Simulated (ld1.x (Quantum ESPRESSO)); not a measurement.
# Pseudopotential generation for Nb: PAW, PBE

Task: generate the file, and judge it by its errors in other configurations, its logarithmic derivatives, its ghosts and its cutoff.

Method: ld1.x (Quantum ESPRESSO) 7.5, PBE, scalar-relativistic.

## Step 1: The design

The settings as typed:

* element: niobium (Nb, Z = 41)
* type: PAW
* frozen core: [Ar] 3d10 4s2
* valence charge: 11
* reference configuration: 4p6 4d4 5s0 5p1
* partial waves: 5s (bound, empty): rcut 2.00, rcutus 2.30 bohr; 5s channel at 0.75 Ry: rcut 2.00, rcutus 2.30 bohr; 4p (bound): rcut 1.75, rcutus 1.95 bohr; 5p (bound): rcut 1.75, rcutus 1.95 bohr; 4d (bound): rcut 2.20, rcutus 2.65 bohr; 4d channel at 2.55 Ry: rcut 2.20, rcutus 2.65 bohr
* local potential: all-electron potential smoothed inside 2.20 bohr (lloc = -1)
* core correction: a·sin(br)/r model core inside 2.05 bohr
* augmentation charge: PSQ, inside the norm-conserving radii

## Step 2: The generation run

Input file Nb.in:

```
 &input
   title='Nb', zed=41., rel=1, dft='PBE', iswitch=3,
   config='[Kr] 4d4 5s0 5p1',
   nld=3, rlderiv=2.90, eminld=-5.0, emaxld=5.0, deld=0.02
 /
 &inputp
   pseudotype=3, lpaw=.true., tm=.true., lloc=-1, rcloc=2.20,
   nlcc=.true., rcore=2.05,
   which_augfun='PSQ', rmatch_augfun_nc=.true.,
   file_pseudopw='Nb.UPF', file_wfcaegen='ae.wfc', file_wfcncgen='nc.wfc', file_beta='beta', file_chi='chi', file_wfcusgen='us.wfc'
 /
6
5S  1  0   0.00   0.00  2.00  2.30  0.0
5S  1  0   0.00   0.75  2.00  2.30  0.0
4P  2  1   6.00   0.00  1.75  1.95  0.0
5P  3  1   1.00   0.00  1.75  1.95  0.0
4D  3  2   4.00   0.00  2.20  2.65  0.0
4D  3  2   0.00   2.55  2.20  2.65  0.0
 &test
   configts(1)='4p6 4d4 5s0 5p1'
 /
```

Command:

```
ld1.x < Nb.in > Nb.out
```

Output in Nb.out (without the banner and most projector matrices):

```text
     Program LD1 v.7.5
     --------------------------- All-electron run ----------------------------

     Nb
     scalar relativistic calculation

     atomic number is 41.00
     dft =PBE   lsd =0 sic =0 latt =0  beta=0.20 tr2=1.0E-14
     Exchange-correlation= PBE
                           (   1   4   3   4   0   0   0)
     mesh =1227 r(mesh) = 100.62774 a.u. xmin = -7.00 dx = 0.01250
     1 Ry =  13.60569312 eV, c = 137.03599908

     n l     nl                  e(Ry)          e(Ha)          e(eV)
     1 0     1S 1( 2.00)     -1382.4970      -691.2485    -18809.8298
     2 0     2S 1( 2.00)      -193.4515       -96.7257     -2632.0411
     2 1     2P 1( 6.00)      -172.7419       -86.3709     -2350.2728
     3 0     3S 1( 2.00)       -32.3516       -16.1758      -440.1655
     3 1     3P 1( 6.00)       -25.5815       -12.7907      -348.0537
     4 0     4S 1( 2.00)        -4.3834        -2.1917       -59.6388
     4 1     4P 1( 6.00)        -2.6296        -1.3148       -35.7781
     3 2     3D 1(10.00)       -14.5159        -7.2580      -197.4993
     4 2     4D 1( 4.00)        -0.3069        -0.1534        -4.1751
     5 0     5S 1( 0.00)        -0.3518        -0.1759        -4.7867
     5 1     5P 1( 1.00)        -0.1289        -0.0644        -1.7534

     final scf error:  7.1E-15 reached in  31 iterations

     Etot =   -7639.012213 Ry,   -3819.506106 Ha, -103934.055931 eV

     Ekin =    7865.378380 Ry,    3932.689190 Ha,  107013.924533 eV
     Encl =  -18400.443029 Ry,   -9200.221515 Ha, -250350.781184 eV
     Eh   =    3133.316648 Ry,    1566.658324 Ha,   42630.944767 eV
     Exc  =    -237.264211 Ry,    -118.632106 Ha,   -3228.144047 eV

     normalization and overlap integrals

     s(1S/1S) =  1.000000  <r> =   0.0361  <r2> =    0.0018  r(max) =   0.0235
     s(2S/2S) =  1.000000  <r> =   0.1580  <r2> =    0.0294  r(max) =   0.1335
     s(2P/2P) =  1.000000  <r> =   0.1377  <r2> =    0.0232  r(max) =   0.1066
     s(3S/3S) =  1.000000  <r> =   0.4432  <r2> =    0.2251  r(max) =   0.3961
     s(3P/3P) =  1.000000  <r> =   0.4458  <r2> =    0.2314  r(max) =   0.3912
     s(4S/4S) =  1.000000  <r> =   1.1596  <r2> =    1.5255  r(max) =   1.0371
     s(4P/4P) =  1.000000  <r> =   1.3032  <r2> =    1.9508  r(max) =   1.1179
     s(3D/3D) =  1.000000  <r> =   0.4330  <r2> =    0.2261  r(max) =   0.3325
     s(4D/4D) =  1.000000  <r> =   2.1468  <r2> =    5.8160  r(max) =   1.4902
     s(5S/5S) =  1.000000  <r> =   3.6523  <r2> =   15.3183  r(max) =   3.0387
     s(5P/5P) =  1.000000  <r> =   5.1978  <r2> =   31.5655  r(max) =   4.1534

     ------------------------ End of All-electron run ------------------------

     --------------------- Generating PAW atomic setup --------------------

      Generating local potential from pseudized AE potential:
      Matching radius rcloc =   2.2000

      Local pseudo, rcloc= 2.196 Estimated cut-off energy=     5.15 Ry

      Computing core charge for nlcc:

       r > 2.06 : true rho core
       r < 2.06 : rho core = a sin(br)/r    a=   0.28  b=   1.35

      Integrated core pseudo-charge :   0.51
      Wfc-us  5S rcutus= 2.308  Estimated cut-off energy=    22.17 Ry
      Wfc-us  5S rcutus= 2.308  Estimated cut-off energy=     8.53 Ry
      Wfc-us  4P rcutus= 1.938  Estimated cut-off energy=    22.39 Ry
      Wfc-us  5P rcutus= 1.938  Estimated cut-off energy=    40.51 Ry
      Wfc-us  4D rcutus= 2.682  Estimated cut-off energy=    16.14 Ry
      Wfc-us  4D rcutus= 2.682  Estimated cut-off energy=    15.23 Ry

     Required augmentation: PSQ   radius:    2.650000

     Q pseudized with Bessel functions
     Expected ecutrho=     143.7379 due to l1=  1   l2=  2

     Estimated PAW energy = -298.829155 Ryd

     The PAW screened D coefficients
     1.33734    -0.15645     0.00000     0.00000     0.00000     0.00000
    -0.15645     0.29524     0.00000     0.00000     0.00000     0.00000
     0.00000     0.00000    -1.13123    -0.09691     0.00000     0.00000
     0.00000     0.00000    -0.09691    -0.08758     0.00000     0.00000
     0.00000     0.00000     0.00000     0.00000    -0.37388     0.01321
     0.00000     0.00000     0.00000     0.00000     0.01321     0.41507

     The PAW descreened D coefficients (US)
    -1.78785     0.11970     0.00000     0.00000     0.00000     0.00000
     0.11970     0.92051     0.00000     0.00000     0.00000     0.00000
     0.00000     0.00000    -0.41748    -0.44488     0.00000     0.00000
     0.00000     0.00000    -0.44488    -0.37266     0.00000     0.00000
     0.00000     0.00000     0.00000     0.00000     1.10312     1.45132
     0.00000     0.00000     0.00000     0.00000     1.45132     1.58659

     ------------------- End of pseudopotential generation -------------------

     [... the all-electron block is printed once more ...]


     Computing logarithmic derivative in   2.90867

       Warning: n=1, l=0 expected 0 nodes, found 1
       Setting wfc to zero for this iteration
       (This warning will only be printed once per wavefunction)

       Zero norm: self consistency problem; state:  3 (l=  0, j=0.0)
     Computing logarithmic derivative in   2.90867
     Computing the partial wave expansion
     R is outside the sphere for l=    0 j= 0.00
     R is outside the sphere for l=    0 j= 0.00
     R is outside the sphere for l=    1 j= 0.00
     R is outside the sphere for l=    1 j= 0.00
     R is outside the sphere for l=    2 j= 0.00
     R is outside the sphere for l=    2 j= 0.00

     ---------------------- Testing the pseudopotential ----------------------

     Nb
     scalar relativistic calculation

     atomic number is 41.00   valence charge is 11.00
     dft = SLA  PW   PBX  PBC   lsd =0 sic =0 latt =0  beta=0.20 tr2=1.0E-14
     mesh =1227 r(mesh) = 100.62774 xmin = -7.00 dx = 0.01250

     n l     nl             e AE (Ry)        e PS (Ry)    De AE-PS (Ry)
     2 1     4P   1( 6.00)       -2.62964       -2.62964       -0.00001
     3 2     4D   1( 4.00)       -0.30687       -0.30686       -0.00000
     1 0     5S   1( 0.00)       -0.35182       -0.35182        0.00000
     3 1     5P   1( 1.00)       -0.12887       -0.12887       -0.00000

     eps = 7.7E-16  iter =  6

     Etot =   -7639.012213 Ry,   -3819.506106 Ha, -103934.055931 eV
     Etotps =  -298.829152 Ry,    -149.414576 Ha,   -4065.777738 eV

     Ekin =     122.648879 Ry,      61.324439 Ha,    1668.723010 eV
     Encl =    -245.705659 Ry,    -122.852830 Ha,   -3342.995796 eV
     Ehrt =      61.491858 Ry,      30.745929 Ha,     836.639345 eV
     Ecxc =    -237.264230 Ry,    -118.632115 Ha,   -3228.144297 eV
     (Ecc =      -0.226648 Ry,      -0.113324 Ha,      -3.083710 eV)

     ---------------------- End of pseudopotential test ----------------------
```

Wall time 4.4 s (1 thread of Neoverse-V2, shared host). This counts the later configuration tests of the new file too.

All-electron and pseudo partial waves u(r) = r·R(r), from the program's wave files:

| r (bohr) | 5p AE | 5p PS | 4d AE | 4d PS |
| --- | --- | --- | --- | --- |
| 0.132 | -0.0376 | -0.0180 | -0.1723 | 0.0010 |
| 0.265 | 0.0951 | -0.0681 | -0.3188 | 0.0075 |
| 0.398 | 0.0891 | -0.1374 | -0.2329 | 0.0246 |
| 0.530 | 0.0009 | -0.2086 | -0.0372 | 0.0552 |
| 0.663 | -0.0925 | -0.2657 | 0.1746 | 0.1011 |
| 0.795 | -0.1562 | -0.2958 | 0.3566 | 0.1607 |
| 0.928 | -0.1848 | -0.2941 | 0.4988 | 0.2320 |
| 1.060 | -0.1822 | -0.2630 | 0.5983 | 0.3093 |
| 1.193 | -0.1565 | -0.2100 | 0.6621 | 0.3883 |
| 1.325 | -0.1158 | -0.1460 | 0.6965 | 0.4617 |
| 1.458 | -0.0660 | -0.0792 | 0.7092 | 0.5254 |
| 1.590 | -0.0126 | -0.0165 | 0.7060 | 0.5743 |
| 1.723 | 0.0418 | 0.0413 | 0.6919 | 0.6066 |
| 1.855 | 0.0944 | 0.0944 | 0.6705 | 0.6214 |
| 1.988 | 0.1445 | 0.1445 | 0.6443 | 0.6205 |
| 2.120 | 0.1907 | 0.1907 | 0.6156 | 0.6064 |
| 2.252 | 0.2329 | 0.2329 | 0.5854 | 0.5833 |
| 2.385 | 0.2713 | 0.2713 | 0.5546 | 0.5546 |
| 2.518 | 0.3056 | 0.3056 | 0.5240 | 0.5242 |
| 2.650 | 0.3358 | 0.3358 | 0.4943 | 0.4943 |
| 2.782 | 0.3622 | 0.3622 | 0.4656 | 0.4656 |
| 2.915 | 0.3852 | 0.3852 | 0.4377 | 0.4377 |
| 3.048 | 0.4050 | 0.4050 | 0.4112 | 0.4112 |
| 3.180 | 0.4215 | 0.4215 | 0.3861 | 0.3861 |
| 3.312 | 0.4353 | 0.4353 | 0.3622 | 0.3622 |
| 3.445 | 0.4466 | 0.4466 | 0.3396 | 0.3396 |

[end of part 1 of 2]
